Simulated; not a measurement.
# BeGaN: a trial structure relaxed, part 3 of 4

The task: take a trial cell of BeGaN to zero force and stress.

DFT PBE, scalar-relativistic, plane waves, PAW.

**6. Full relaxation**

The end of the coarse run is made exact in the group found at a tolerance of 0.06 Å and reduced to its primitive cell.

Contents of input.yaml:

```yaml
crystal:
  lattice:
    - [3.4937220052, 0.0, 0.0]
    - [0.0, 3.4937220052, 0.0]
    - [0.0, 0.0, 6.5654248458]
  atoms:
    - { symbol: Be, position: [0.5, 0.0, 0.0132083616] }
    - { symbol: Be, position: [0.0, 0.5, 0.9867916384] }
    - { symbol: Ga, position: [0.0, 0.5, 0.3475947615] }
    - { symbol: Ga, position: [0.5, 0.0, 0.6524052385] }
    - { symbol: "N", position: [0.0, 0.0, 0.5] }
    - { symbol: "N", position: [0.5, 0.5, 0.5] }
basis:
  ecutwfc: 420
kpoints:
  mp_grid: { grid: [10, 10, 6] }
hamiltonian:
  xc: pbe
scf:
  occupations: { method: gaussian, width: 0.1 }
output:
  forces: true
  stress: true
  eigenvalues: true
  write_density: true
  write_potential: true
  elf: true
  volumetric_format: npy
relax:
  adjacent_minimum: "off"
  f_tol: 0.01
  max_steps: 80
  cell: { stress_tol: 0.05 }
```

Started as:

```sh
> dft run input.yaml --threads 1 --pin off --max-ram 2048MiB --backend cpu --events-out ev --progress --plain --runs-dir out
```

Output:

```text
Warning: RAYON_NUM_THREADS=1 ignored (pool sized by the plan → 1); use --threads N
Engine: dft, x86_64-unknown-linux-gnu
Pseudopotentials: kind: paw
Pseudopotential: Be, paw, valence charge 2, recommended cutoff 420 eV (normal), Be.paw
Pseudopotential: Ga, paw, valence charge 13, recommended cutoff 420 eV (normal), Ga.paw
Pseudopotential: N, paw, valence charge 5, recommended cutoff 420 eV (normal), N.paw
Functional definition: PBE
  parameter kappa = 0.804
  parameter beta = 0.06672455060314922
  exchange = pbe_x(kappa = kappa, mu = beta*pi^2/3)
  correlation = pbe_c(beta = beta)
Crystal: 6 atoms, lattice volume = 80.138 Å³
Basis set: ecut = 420 eV, 1561 PW (Γ), exchange–correlation on 48×48×90 points (8 copies of the dense FFT grid, shifted against one another)
Bands: 26, of which v1, the nominal top of the filled ones, is band 20 counted from 1 (19 counted from 0)
Symmetry: 16 space group operations
Space group: P4/nmm (ITA 129), of the structure as read, at distance tolerance 4.3e-5 Å
k-points: 84 of 600
Non-local potential: Be, projectors of the file, l = 0: 2, l = 1: 2, l = 2: 1
Non-local potential: Ga, projectors of the file, l = 0: 2, l = 1: 2, l = 2: 3, l = 3: 1
Non-local potential: N, projectors of the file, l = 0: 2, l = 1: 2, l = 2: 1
PAW form: soft (Blöchl's): semilocal exchange-correlation on the pseudo side does not see the compensation charge
PAW one-centre angular grid: Be, 110 points (default); XC on 64 Gauss nodes
PAW one-centre angular grid: Ga, 590 points (default); XC on 64 Gauss nodes
PAW one-centre angular grid: N, 110 points (default); XC on 64 Gauss nodes
Initial density: superposition of atomic densities (neutral atoms: chi_scale 0, normalization atom), corrected by the library's trained network
Initial wavefunctions: pseudopotential atomic-orbital guess
Functional: x = pbe(κ = 0.804, μ = 0.2195149727645171), c = pbe(β = 0.06672455060314922)
SCF iter   1: F=—  HF=-8514.223135 eV  |F-HF|=—  |Δ(HF+E_count)|=         —  Δρ=4.53e-3  dr2=7.97e-2  ethr=1.77e-3  ⟨swp⟩=6.1  Hψ=9731  notcnv=0
preconditioner: auto → Kerker (q_TF=auto, 2.430 Å⁻¹)  [metal: Δε(μ)=0.009 eV  Ē_g=13.251 eV  σ=0.100 eV  W_gap=0.05  n_scr=16 (ndim 8)  ℏωp=26.2 eV  f_vac=0.000  D(μ)=1.76/eV (n_scr^D=8)]
SCF iter   2: F=—  HF=-8514.218462 eV  |F-HF|=—  |Δ(HF+E_count)|=   4.67e-3  Δρ=2.39e-3  dr2=2.07e-2  ethr=1.99e-4  ⟨swp⟩=1.0  Hψ=2856  notcnv=0
SCF iter   3: F=—  HF=-8514.216677 eV  |F-HF|=—  |Δ(HF+E_count)|=   1.79e-3  Δρ=1.01e-3  dr2=2.72e-3  ethr=5.16e-5  ⟨swp⟩=1.0  Hψ=2082  notcnv=0
SCF iter   4: F=—  HF=-8514.216307 eV  |F-HF|=—  |Δ(HF+E_count)|=   3.70e-4  Δρ=5.61e-4  dr2=2.44e-4  ethr=6.80e-6  ⟨swp⟩=2.2  Hψ=3824  notcnv=0
SCF iter   5: F=—  HF=-8514.216241 eV  |F-HF|=—  |Δ(HF+E_count)|=   6.59e-5  Δρ=1.96e-4  dr2=3.88e-5  ethr=6.10e-7  ⟨swp⟩=2.0  Hψ=3419  notcnv=0
SCF iter   6: F=—  HF=-8514.216264 eV  |F-HF|=—  |Δ(HF+E_count)|=   2.27e-5  Δρ=4.49e-5  dr2=2.20e-6  ethr=9.70e-8  ⟨swp⟩=2.6  Hψ=3493  notcnv=0  defer=1
SCF iter   7: F=—  HF=-8514.216265 eV  |F-HF|=—  |Δ(HF+E_count)|=   9.98e-7  Δρ=1.20e-5  dr2=5.43e-7  ethr=5.50e-9  ⟨swp⟩=2.4  Hψ=3292  notcnv=0  defer=1
SCF iter   8: F=-8514.216265 eV  HF=-8514.216265 eV  |F-HF|=1.90e-8  |Δ(HF+E_count)|=   1.21e-8  Δρ=3.42e-6  dr2=3.69e-8  ethr=2.50e-10  ⟨swp⟩=9.7  Hψ=13869  notcnv=0
SCF 1 converged in 8 iterations: F = -8514.216265 eV  dr2 = 3.69e-8
relax step   1: F+E_penalty+E_count = -8514.21626467 eV  Δ(F+E_penalty+E_count) = +0.000e0 eV  max|allowed force component| = 3.812e-2 eV/Å  Δτ_max = 0.0000 Å  P = -0.000 GPa  Ω = 80.138 Å³  (8 SCF iters, dr2 threshold 1.00e-7 eV, accepted)
Crystal: 6 atoms, lattice volume = 79.527 Å³
Basis set: ecut = 420 eV, 1545 PW (Γ), exchange–correlation on 48×48×90 points (8 copies of the dense FFT grid, shifted against one another)
Initial density: handed on by an earlier stage of this run
Initial wavefunctions: those handed on with the density
iter 1 solved again at ethr=3.58e-6 eV; its pass at ethr=3.10e-3 eV (dr2=1.43e-3 eV) is discarded
SCF iter   1: F=—  HF=-8514.218448 eV  |F-HF|=—  |Δ(HF+E_count)|=         —  Δρ=1.66e-3  dr2=1.34e-3  ethr=3.58e-6  ⟨swp⟩=1.8  Hψ=11315  notcnv=0
preconditioner: auto → Kerker (q_TF=auto, 2.433 Å⁻¹)  [metal: Δε(μ)=0.049 eV  Ē_g=13.157 eV  σ=0.100 eV  W_gap=0.27  n_scr=16 (ndim 8)  ℏωp=26.3 eV  f_vac=0.000  D(μ)=2.26/eV (n_scr^D=16)]
SCF iter   2: F=—  HF=-8514.218447 eV  |F-HF|=—  |Δ(HF+E_count)|=   1.22e-6  Δρ=9.35e-4  dr2=5.39e-4  ethr=3.34e-6  ⟨swp⟩=1.0  Hψ=2184  notcnv=0
SCF iter   3: F=—  HF=-8514.218471 eV  |F-HF|=—  |Δ(HF+E_count)|=   2.38e-5  Δρ=1.65e-4  dr2=2.92e-5  ethr=1.35e-6  ⟨swp⟩=2.2  Hψ=2688  notcnv=0
SCF iter   4: F=—  HF=-8514.218502 eV  |F-HF|=—  |Δ(HF+E_count)|=   3.07e-5  Δρ=7.45e-5  dr2=4.90e-6  ethr=7.29e-8  ⟨swp⟩=2.0  Hψ=3739  notcnv=0
SCF iter   5: F=—  HF=-8514.218500 eV  |F-HF|=—  |Δ(HF+E_count)|=   2.17e-6  Δρ=3.73e-5  dr2=1.28e-6  ethr=1.23e-8  ⟨swp⟩=2.0  Hψ=3602  notcnv=0
SCF iter   6: F=—  HF=-8514.218500 eV  |F-HF|=—  |Δ(HF+E_count)|=   4.66e-7  Δρ=1.19e-5  dr2=1.61e-7  ethr=3.21e-9  ⟨swp⟩=2.0  Hψ=3614  notcnv=0
SCF iter   7: F=-8514.218500 eV  HF=-8514.218500 eV  |F-HF|=3.36e-9  |Δ(HF+E_count)|=   8.82e-8  Δρ=3.14e-6  dr2=1.14e-8  ethr=4.01e-10  ⟨swp⟩=7.9  Hψ=12742  notcnv=0
SCF 2 converged in 7 iterations: F = -8514.218500 eV  dr2 = 1.14e-8
relax step   2: F+E_penalty+E_count = -8514.21850012 eV  Δ(F+E_penalty+E_count) = -2.235e-3 eV  max|allowed force component| = 2.247e-2 eV/Å  Δτ_max = 0.0303 Å  P = +0.046 GPa  Ω = 79.527 Å³  energy of the carried Pulay correction = +1.054e-3 eV  (7 SCF iters, dr2 threshold 1.61e-7 eV, accepted)
Crystal: 6 atoms, lattice volume = 79.733 Å³
iter 1 solved again at ethr=2.27e-6 eV; its pass at ethr=3.10e-3 eV (dr2=9.07e-4 eV) is discarded
SCF iter   1: F=—  HF=-8514.218538 eV  |F-HF|=—  |Δ(HF+E_count)|=         —  Δρ=7.50e-4  dr2=8.94e-4  ethr=2.27e-6  ⟨swp⟩=2.0  Hψ=9571  notcnv=0
preconditioner: auto → Kerker (q_TF=auto, 2.432 Å⁻¹)  [metal: Δε(μ)=0.054 eV  Ē_g=13.161 eV  σ=0.100 eV  W_gap=0.29  n_scr=16 (ndim 8)  ℏωp=26.3 eV  f_vac=0.000  D(μ)=2.16/eV (n_scr^D=16)]
SCF iter   2: F=—  HF=-8514.218467 eV  |F-HF|=—  |Δ(HF+E_count)|=   7.12e-5  Δρ=3.66e-4  dr2=2.57e-4  ethr=2.23e-6  ⟨swp⟩=1.0  Hψ=2184  notcnv=0
SCF iter   3: F=—  HF=-8514.218439 eV  |F-HF|=—  |Δ(HF+E_count)|=   2.75e-5  Δρ=6.76e-5  dr2=8.33e-6  ethr=6.43e-7  ⟨swp⟩=1.3  Hψ=2240  notcnv=0
SCF iter   4: F=—  HF=-8514.218467 eV  |F-HF|=—  |Δ(HF+E_count)|=   2.79e-5  Δρ=6.29e-5  dr2=2.68e-6  ethr=2.08e-8  ⟨swp⟩=2.0  Hψ=3788  notcnv=0
SCF iter   5: F=—  HF=-8514.218465 eV  |F-HF|=—  |Δ(HF+E_count)|=   2.57e-6  Δρ=1.72e-5  dr2=2.44e-7  ethr=6.71e-9  ⟨swp⟩=2.0  Hψ=3824  notcnv=0
SCF iter   6: F=-8514.218465 eV  HF=-8514.218465 eV  |F-HF|=7.13e-9  |Δ(HF+E_count)|=   1.16e-7  Δρ=6.10e-6  dr2=3.68e-8  ethr=1.21e-10  ⟨swp⟩=8.6  Hψ=14429  notcnv=0
SCF 3 converged in 6 iterations: F = -8514.218465 eV  dr2 = 3.68e-8
relax step   3: F+E_penalty+E_count = -8514.21846488 eV  Δ(F+E_penalty+E_count) = +3.524e-5 eV  max|allowed force component| = 2.362e-2 eV/Å  Δτ_max = 0.0070 Å  P = -0.009 GPa  Ω = 79.733 Å³  energy of the carried Pulay correction = +6.973e-4 eV  (6 SCF iters, dr2 threshold 4.83e-8 eV, accepted)
Crystal: 6 atoms, lattice volume = 79.756 Å³
iter 1 solved again at ethr=3.35e-6 eV; its pass at ethr=3.10e-3 eV (dr2=1.34e-3 eV) is discarded
SCF iter   1: F=—  HF=-8514.218671 eV  |F-HF|=—  |Δ(HF+E_count)|=         —  Δρ=8.95e-4  dr2=1.34e-3  ethr=3.35e-6  ⟨swp⟩=1.0  Hψ=9007  notcnv=0
preconditioner: auto → Kerker (q_TF=auto, 2.432 Å⁻¹)  [metal: Δε(μ)=0.038 eV  Ē_g=13.162 eV  σ=0.100 eV  W_gap=0.21  n_scr=16 (ndim 8)  ℏωp=26.3 eV  f_vac=0.000  D(μ)=2.08/eV (n_scr^D=16)]
SCF iter   2: F=—  HF=-8514.218549 eV  |F-HF|=—  |Δ(HF+E_count)|=   1.22e-4  Δρ=3.87e-4  dr2=3.05e-4  ethr=3.35e-6  ⟨swp⟩=1.0  Hψ=2184  notcnv=0
SCF iter   3: F=—  HF=-8514.218517 eV  |F-HF|=—  |Δ(HF+E_count)|=   3.21e-5  Δρ=5.46e-5  dr2=5.70e-6  ethr=7.61e-7  ⟨swp⟩=1.0  Hψ=2184  notcnv=0
SCF iter   4: F=—  HF=-8514.218543 eV  |F-HF|=—  |Δ(HF+E_count)|=   2.58e-5  Δρ=3.04e-5  dr2=5.78e-7  ethr=1.43e-8  ⟨swp⟩=2.0  Hψ=3776  notcnv=0
SCF iter   5: F=—  HF=-8514.218542 eV  |F-HF|=—  |Δ(HF+E_count)|=   5.74e-7  Δρ=1.15e-5  dr2=1.52e-7  ethr=1.45e-9  ⟨swp⟩=2.2  Hψ=3522  notcnv=0
SCF iter   6: F=-8514.218542 eV  HF=-8514.218542 eV  |F-HF|=7.79e-10  |Δ(HF+E_count)|=   1.40e-8  Δρ=3.14e-6  dr2=1.21e-8  ethr=8.72e-11  ⟨swp⟩=5.9  Hψ=13371  notcnv=0
SCF 4 converged in 6 iterations: F = -8514.218542 eV  dr2 = 1.21e-8
relax step   4: F+E_penalty+E_count = -8514.21854221 eV  Δ(F+E_penalty+E_count) = -7.733e-5 eV  max|allowed force component| = 2.934e-3 eV/Å  Δτ_max = 0.0032 Å  P = +0.088 GPa  Ω = 79.756 Å³  energy of the carried Pulay correction = +6.591e-4 eV  (6 SCF iters, dr2 threshold 3.49e-8 eV, accepted)
Crystal: 6 atoms, lattice volume = 79.931 Å³
Basis set: ecut = 420 eV, 1577 PW (Γ), exchange–correlation on 48×48×90 points (8 copies of the dense FFT grid, shifted against one another)
iter 1 solved again at ethr=7.29e-6 eV; its pass at ethr=3.10e-3 eV (dr2=2.92e-3 eV) is discarded
SCF iter   1: F=—  HF=-8514.218661 eV  |F-HF|=—  |Δ(HF+E_count)|=         —  Δρ=1.14e-3  dr2=2.90e-3  ethr=7.29e-6  ⟨swp⟩=1.0  Hψ=9071  notcnv=0
preconditioner: auto → Kerker (q_TF=auto, 2.431 Å⁻¹)  [metal: Δε(μ)=0.021 eV  Ē_g=13.162 eV  σ=0.100 eV  W_gap=0.12  n_scr=16 (ndim 8)  ℏωp=26.3 eV  f_vac=0.000  D(μ)=2.00/eV (n_scr^D=16)]
SCF iter   2: F=—  HF=-8514.218416 eV  |F-HF|=—  |Δ(HF+E_count)|=   2.45e-4  Δρ=5.10e-4  dr2=7.85e-4  ethr=7.24e-6  ⟨swp⟩=1.0  Hψ=2184  notcnv=0
SCF iter   3: F=—  HF=-8514.218328 eV  |F-HF|=—  |Δ(HF+E_count)|=   8.85e-5  Δρ=1.05e-4  dr2=2.54e-5  ethr=1.96e-6  ⟨swp⟩=1.0  Hψ=2188  notcnv=0
SCF iter   4: F=—  HF=-8514.218349 eV  |F-HF|=—  |Δ(HF+E_count)|=   2.10e-5  Δρ=9.21e-5  dr2=5.95e-6  ethr=6.34e-8  ⟨swp⟩=2.1  Hψ=3754  notcnv=0
SCF iter   5: F=—  HF=-8514.218343 eV  |F-HF|=—  |Δ(HF+E_count)|=   5.85e-6  Δρ=2.60e-5  dr2=4.84e-7  ethr=1.49e-8  ⟨swp⟩=2.0  Hψ=3821  notcnv=0
SCF iter   6: F=-8514.218343 eV  HF=-8514.218343 eV  |F-HF|=1.94e-8  |Δ(HF+E_count)|=   1.44e-7  Δρ=8.22e-6  dr2=4.77e-8  ethr=1.26e-10  ⟨swp⟩=6.1  Hψ=14323  notcnv=0
SCF 5 converged in 6 iterations: F = -8514.218343 eV  dr2 = 4.77e-8
relax step   5: F+E_penalty+E_count = -8514.21834282 eV  Δ(F+E_penalty+E_count) = +1.994e-4 eV  max|allowed force component| = 2.771e-4 eV/Å  Δτ_max = 0.0041 Å  P = -0.008 GPa  Ω = 79.931 Å³  energy of the carried Pulay correction = +3.558e-4 eV  (6 SCF iters, dr2 threshold 5.05e-8 eV, accepted)
Initial wavefunctions: pseudopotential atomic-orbital guess (no wavefunctions were taken with the density)
iter 1 solved again at ethr=2.42e-6 eV; its pass at ethr=3.10e-3 eV (dr2=9.69e-4 eV) is discarded
SCF iter   1: F=—  HF=-8514.217953 eV  |F-HF|=—  |Δ(HF+E_count)|=         —  Δρ=5.20e-5  dr2=1.78e-7  ethr=2.42e-6  ⟨swp⟩=2.0  Hψ=14225  notcnv=0
eigensolver tolerance schedule: the retry pair's looser diagonalisation over-reported the residual by 5439.43 of it (diagonalisation noise at an unbounded share of the residual, at the tolerance the schedule requests for it); recorded, not acted on — ethr = c·dr2/N_el stays at c = 1.0e-1
preconditioner: auto → Kerker (q_TF=auto, 2.431 Å⁻¹)  [metal: Δε(μ)=0.011 eV  Ē_g=13.150 eV  σ=0.100 eV  W_gap=0.06  n_scr=16 (ndim 8)  ℏωp=26.3 eV  f_vac=0.000  D(μ)=2.10/eV (n_scr^D=16)]
SCF iter   2: F=—  HF=-8514.217986 eV  |F-HF|=—  |Δ(HF+E_count)|=   3.39e-5  Δρ=2.66e-5  dr2=5.90e-8  ethr=4.45e-10  ⟨swp⟩=2.3  Hψ=3963  notcnv=0
SCF iter   3: F=—  HF=-8514.217990 eV  |F-HF|=—  |Δ(HF+E_count)|=   3.10e-6  Δρ=4.45e-6  dr2=1.01e-8  ethr=1.48e-10  ⟨swp⟩=2.0  Hψ=3839  notcnv=0
SCF iter   4: F=—  HF=-8514.217990 eV  |F-HF|=—  |Δ(HF+E_count)|=   3.38e-8  Δρ=1.68e-6  dr2=2.91e-9  ethr=2.52e-11  ⟨swp⟩=2.0  Hψ=3649  notcnv=0
SCF iter   5: F=—  HF=-8514.217990 eV  |F-HF|=—  |Δ(HF+E_count)|=   2.10e-9  Δρ=8.67e-7  dr2=8.96e-10  ethr=7.28e-12  ⟨swp⟩=2.1  Hψ=3487  notcnv=0
SCF iter   6: F=-8514.217990 eV  HF=-8514.217990 eV  |F-HF|=0.00e0  |Δ(HF+E_count)|=   1.69e-9  Δρ=1.48e-7  dr2=2.83e-11  ethr=1.00e-12  ⟨swp⟩=4.1  Hψ=10359  notcnv=0
SCF 6 converged in 6 iterations: F = -8514.217990 eV  dr2 = 2.83e-11
relax step   6: F+E_penalty+E_count = -8514.21798959 eV  Δ(F+E_penalty+E_count) = +3.532e-4 eV  max|allowed force component| = 2.908e-4 eV/Å  Δτ_max = 0.0000 Å  P = -0.011 GPa  Ω = 79.931 Å³  stress off target by 1.51e-2 GPa  SCF on the basis re-selected at this cell (its energy is not comparable with the rows above)  (6 SCF iters)
basis re-selected at this cell: Δ(F+E_penalty+E_count) = +3.532e-4 eV, ΔP = -0.004 GPa vs the last step (what re-selecting the basis moved, of the pressure what is left beyond the Pulay correction that the steps carried, after the strain that the cell walked since its last selection, with what the two solves' SCF thresholds leave and, on support functions, any second-order correction that the steps lacked; it is no measure of the basis error at this ecutwfc). This SCF's stress stands 1.51e-2 GPa from its target on what of the cell is left free (relax.cell.stress_tol is 5.00e-2 GPa) and its largest allowed force component is 2.91e-4 eV/Å (relax.f_tol is 1.00e-2 eV/Å): within both
SCF converged after 6 iterations
Free energy (F): -8514.217990 eV
Harris-Foulkes:  -8514.217990 eV  (|F-HF|=0.00e0)
Internal energy: -8514.207483 eV  (E = F + TS)
E sigma→0 (E₀):  -8514.212736 eV
Entropy (-TS):   -0.010506 eV (-1.751 meV/atom)
Fermi energy:    6.930586 eV
--- Per-component energies (eV) ---
  E_band       = -120.537453
  E_kinetic    = 519.790824
  E_local      = -5954.339776  (includes V_loc(G=0)·N_el)
  E_nonlocal   = 957.791559
  E_hartree    = 2765.183819
  E_xc         = -290.700075
  E_vxc        = -301.342681  (∫ρ·V_xc dr)
  E_paw        = -4356.319609  (= ΣΔE_a)
  E_vpaw       = -872.804809  (= ΣTr[D̂ρ^β])
  E_aug_tail   = 0.000062  (compensation charges beyond the density's cutoff)
  E_ewald      = -2155.614288
  E_smearing   = -0.010506  (= −TS)
  E_closure    = 0.000000  (closes the sum)
  Σ components = -8514.217990   (vs F -8514.217990, Δ=0.00e0)
--- Forces (eV/Å), atoms counted from 1 ---
  atom   1  Be     0.00000000     0.00000000    -0.00014568
  atom   2  Be    -0.00000000     0.00000000     0.00014568
  atom   3  Ga     0.00000000     0.00000000    -0.00029077
  atom   4  Ga    -0.00000000     0.00000000     0.00029077
  atom   5  N      0.00000000     0.00000000     0.00000000
  atom   6  N     -0.00000000     0.00000000    -0.00000000
  max |Σ_I F_I| component: 5.42e-20 eV/Å
--- Stress (GPa, compression-positive) ---
       -0.009374      -0.000000       0.000000
       -0.000000      -0.009374       0.000000
        0.000000       0.000000      -0.015123
  P = ⅓ Tr σ = -0.0113 GPa (-0.113 kbar)
--- Band table (eV; the first three rows and the last of 84) ---
  k-point 0: bands = ["-9.9715", "-8.2372", "-7.4175", "-7.4175", "-7.3455", "-7.3333", "-7.2049", "-7.2049", "-7.1719", "-7.1598", "-7.0849", "-3.6113", "-0.4557", "0.0976", "2.1093", "2.1093", "6.2875", "6.3482", "6.9696", "6.9696", "8.7176", "8.7176", "8.9035", "10.3884", "12.4122", "13.1398"]
  k-point 1: bands = ["-9.9706", "-8.2371", "-7.4172", "-7.4172", "-7.3461", "-7.3333", "-7.2052", "-7.2052", "-7.1703", "-7.1598", "-7.0849", "-3.6113", "-0.8605", "0.7214", "2.1135", "2.1135", "5.5899", "6.2842", "6.9595", "6.9595", "8.6765", "8.6765", "9.6002", "10.4728", "12.3661", "13.2263"]
  k-point 2: bands = ["-9.9689", "-8.2370", "-7.4166", "-7.4166", "-7.3474", "-7.3335", "-7.2060", "-7.2060", "-7.1673", "-7.1598", "-7.0849", "-3.6113", "-1.2276", "1.7390", "2.1221", "2.1221", "4.2768", "6.2765", "6.9379", "6.9379", "8.6005", "8.6005", "10.1499", "11.2120", "12.3504", "13.3896"]
  k-point 83: bands = ["-8.5799", "-8.5799", "-7.2668", "-7.2668", "-7.2086", "-7.2086", "-7.1770", "-7.1770", "-7.1722", "-7.1722", "-5.7061", "-5.7061", "-1.0561", "-1.0561", "3.0065", "3.0065", "4.7251", "4.7251", "5.6822", "5.6822", "8.2266", "8.2266", "8.7255", "8.7255", "11.2071", "11.2071"]
--- Relaxed structure (5 steps of the walk, 5 accepted, 1 SCFs on fresh bases) ---
  F+E_penalty+E_count = -8514.21798959 eV   max|allowed force component| = 2.908e-4 eV/Å   (the final SCF, on the basis selected at the relaxed cell)
  cell:  # Å, volume = 79.9314 Å³
    - [3.505065535596731, 2.926287067726123e-35, 0.0]
    - [2.926287067726123e-35, 3.505065535596731, 0.0]
    - [0.0, 0.0, 6.506163830386546]
  atoms:
    - { symbol: Be, position: [0.49999999999999994, 9.331130700806432e-37, 0.016575736939346917] }
    - { symbol: Be, position: [-2.1533378540322573e-36, 0.49999999999999994, 0.9834242630606531] }
    - { symbol: Ga, position: [-4.30667570806452e-37, 0.49999999999999994, 0.34809390988451916] }
    - { symbol: Ga, position: [0.49999999999999994, 7.177792846774122e-38, 0.6519060901154808] }
    - { symbol: N, position: [-3.0146729956451586e-36, 9.331130700806444e-37, 0.5] }
    - { symbol: N, position: [0.49999999999999994, 0.49999999999999994, 0.5] }
```

Run time: 1.8 min. Hardware: 1 thread of AMD EPYC 7R43 (Zen 3), shared host; peak memory 0.5 GiB.

Step by step:

```csv
step,E - E(step 1) (eV/cell),largest force component (eV/Å),pressure (GPa),volume (Å³)
1,0.0000,0.0381,0.00,80.14
2,-0.0022,0.0225,0.05,79.53
3,-0.0022,0.0236,-0.01,79.73
4,-0.0023,0.0029,0.09,79.76
5,-0.0021,0.0003,-0.01,79.93
6,-0.0017,0.0003,-0.01,79.93
```

Step 1 is the start. Step 6 repeats the geometry before it on a plane-wave basis chosen anew for that cell, so its energy need not be comparable with the rows above.

|  | before | after | change |
| --- | --- | --- | --- |
| a (Å) | 3.494 | 3.505 | +0.3 % |
| b (Å) | 3.494 | 3.505 | +0.3 % |
| c (Å) | 6.565 | 6.506 | -0.9 % |
| volume (Å³/atom) | 13.36 | 13.32 | -0.3 % |
| shortest distance (Å) | 2.013 | 2.012 | -0.1 % |
| space group (0.01 Å) | P4/nmm | P4/nmm | same |

The run keeps the 16 symmetry operations of the start, so it could not have lowered the symmetry.

Density in a lattice plane of the grid's cell (edges 3.51 and 6.51 Å, at 0.000 of the third edge), which holds Be and Ga and N.

Ten even steps from '0' (0.01 e/Å³) to '9' (47.15 e/Å³):
```
000000000000
000000000000
000000000000
000000000000
000000000000
000001310000
000004940000
000001310000
000000000000
000000000000
000000000000
000000000000
000000000000
000000000000
000000000000
000000000000
000000000000
000000000000
000000000000
000000000000
```
Columns run along the first of these edges and rows up along the second, over one cell in 12 and 20 even steps from the bottom left corner. Atoms in the plane (fractional): Be at (0.50, 0.02), Ga at (0.50, 0.65), N at (1.00, 0.50).

ELF in the same plane.

Ten even steps from '0' (0.00) to '9' (0.84):
```
556753235765
445788888754
224688988642
113444444431
112332123321
332220002223
774210301247
998320002389
689622122698
059721112795
689621112698
998410001489
765200000256
321000000012
110000000001
111122122111
223332223332
445531013554
556620002665
567630003676
```
Columns run along the first of these edges and rows up along the second, over one cell in 12 and 20 even steps from the bottom left corner. Atoms in the plane (fractional): Be at (0.50, 0.02), Ga at (0.50, 0.65), N at (1.00, 0.50).

Both are smooth fields of the valence electrons: close to the nuclei they are not physical.

Maxima of ELF outside the ion cores: 0.85 in the shell around N, 0.6 Å from N; 0.80 on the Be–Ga line, 0.9 Å from Be; 0.73 on the Be–Be line, 1.3 Å from Be.

**7. The same system, input altered**

Contents of input.yaml:

```yaml
crystal:
  lattice:
    - [3.5050655356, 0.0, 0.0]
    - [0.0, 3.5050655356, 0.0]
    - [0.0, 0.0, 6.5061638304]
  atoms:
    - { symbol: Be, position: [0.5, 0.0, 0.0165757369] }
    - { symbol: Be, position: [0.0, 0.5, 0.9834242631] }
    - { symbol: Ga, position: [0.0, 0.5, 0.3480939099] }
    - { symbol: Ga, position: [0.5, 0.0, 0.6519060901] }
    - { symbol: "N", position: [0.0, 0.0, 0.5] }
    - { symbol: "N", position: [0.5, 0.5, 0.5] }
basis:
  ecutwfc: 420
kpoints:
  mp_grid: { grid: [10, 10, 6] }
hamiltonian:
  xc: pbe
scf:
  occupations: { method: gaussian, width: 0.1 }
  max_iter: 60
output:
  Forces: true
  eigenvalues: true
  stress: true
```

Started as:

```sh
> dft run input.yaml --threads 1 --pin off --max-ram 2048MiB --backend cpu --events-out ev --progress --plain --runs-dir out
```

Output:

```text
Error: YAML parse error: error: line 23 column 3: unknown field `Forces`, expected one of write_density, write_potential, write_potential_components, volumetric_format, write_bands, fatbands, populations, hubbard, elf, band_densities, bader, dos, optics, efg, charged_corrections, wannier, polarization, topological_invariants, transmission, current_voltage, crpa, pair_interaction, rpa_energy, embedding, core_levels, xc_energy_on_converged_density, boltztrap, local_orbitals, orbitals, eigenstates, states_by_energy, atomic_orbital_hamiltonian, active_space, given_orbital_levels, support_matrices, forces, stress, cutoff_correction, eigenvalues, band_residual_tolerance, publish_guard_bands
  --> <input>:23:3
   |
21 |   max_iter: 60
22 | output:
23 |   Forces: true
   |   ^ unknown field `Forces`, expected one of write_density, write_potential, write_potential_components, volumetric_format, write_bands, fatbands, populations, hubbard, elf, band_densities, bader, dos, optics, efg, charged_corrections, wannier, polarization, topological_invariants, transmission, current_voltage, crpa, pair_interaction, rpa_energy, embedding, core_levels, xc_energy_on_converged_density, boltztrap, local_orbitals, orbitals, eigenstates, states_by_energy, atomic_orbital_hamiltonian, active_space, given_orbital_levels, support_matrices, forces, stress, cutoff_correction, eigenvalues, band_residual_tolerance, publish_guard_bands
24 |   eigenvalues: true
25 |   stress: true
   |
```

It took 0.12 s on 1 thread of AMD EPYC 7R43 (Zen 3), shared host; peak memory 0.028 GiB.

**8. Reading the log**

The program refused the input before any cycle. The line that matters: «line 23 column 3: unknown field `Forces`, expected one of write_density, write_potential, write_potential_components, volumetric_format, ...»

In the input, output.Forces is true. One keyword is written wrongly, so the input can't be read.

The cure: correct the name of the key.

(Part 3 of 4 ends here.)
